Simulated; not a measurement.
Runs of the program on WAu. The structure is cubic, space group F-43m (No. 216). The conventional cell has a = 5.818 Å, b = 5.818 Å, c = 5.818 Å, α = 90.00°, β = 90.00°, γ = 90.00°. W (site symmetry -43m) has 4 Au at 2.52 Å as nearest neighbours. Au (site symmetry -43m) is surrounded by 4 W at 2.52 Å. The cell was built by a generator and needn't be a form met in nature.

| task | spin | cell | k mesh | points for each segment of the path | target pressure (GPa) | gap on the mesh (eV) | pressure (GPa) | relaxed volume (Å³/atom) |
| --- | --- | --- | --- | --- | --- | --- | --- | --- |
| relaxation of cell and atoms | SOC, no magnetisation | relaxed | 6 × 6 × 6 | - | - | none | 0.0 | (a) |
| relaxation of cell and atoms | off | relaxed | 6 × 6 × 6 | - | - | none | 0.0 | 23.23 |
| band structure | off | as given | 6 × 6 × 6 | 14 | - | none | -7.6 | - |
| relaxation of cell and atoms | off | relaxed to 30 GPa | 8 × 8 × 8 | - | 30 | none | 30.0 | - |
| band structure | SOC, no magnetisation | as given | 6 × 6 × 6 | 14 | - | none | -8.0 | - |

Alike in all rows: level LDA; potentials or basis built-in PAW; cutoff (eV) 420; smearing fermi-dirac 0.05 eV.

Problem. Fill in the values left out.

Solution. (a) 23.16.

Caveats: the PAW data sets come from PBE, with cores solved anew for the run's functional, which leaves a small shift of forces and pressure; the plane-wave basis is chosen anew once the cell has moved, so the energies of steps on either side of that aren't comparable (some runs); spin-orbit coupling is left out, which moves the levels of the heavy elements (some runs); the volume moved by over 15 % (some runs).

A k mesh can miss the band edges, and rows without SOC leave out spin-orbit coupling on Au, W.

A gap of «none» marks a metal or a gap under the smearing width.

Wall-clock times with 2 atoms in the input: LDA band structure, 3.2 s; LDA cell relaxation (2 runs), 6.4 to 11 s each; LDA band structure with spin-orbit coupling, 11 s; LDA cell relaxation with spin-orbit coupling, 31 s. They ran on 2 threads of Intel Xeon Platinum 8488C (Sapphire Rapids). Launch command: `dft run input.yaml --threads 2 --pin off --max-ram 5632MiB --backend cpu --events-out ev --progress --plain --runs-dir out`. Each time covers all that its run computed. The hosts were shared with other jobs. The program was a development build.
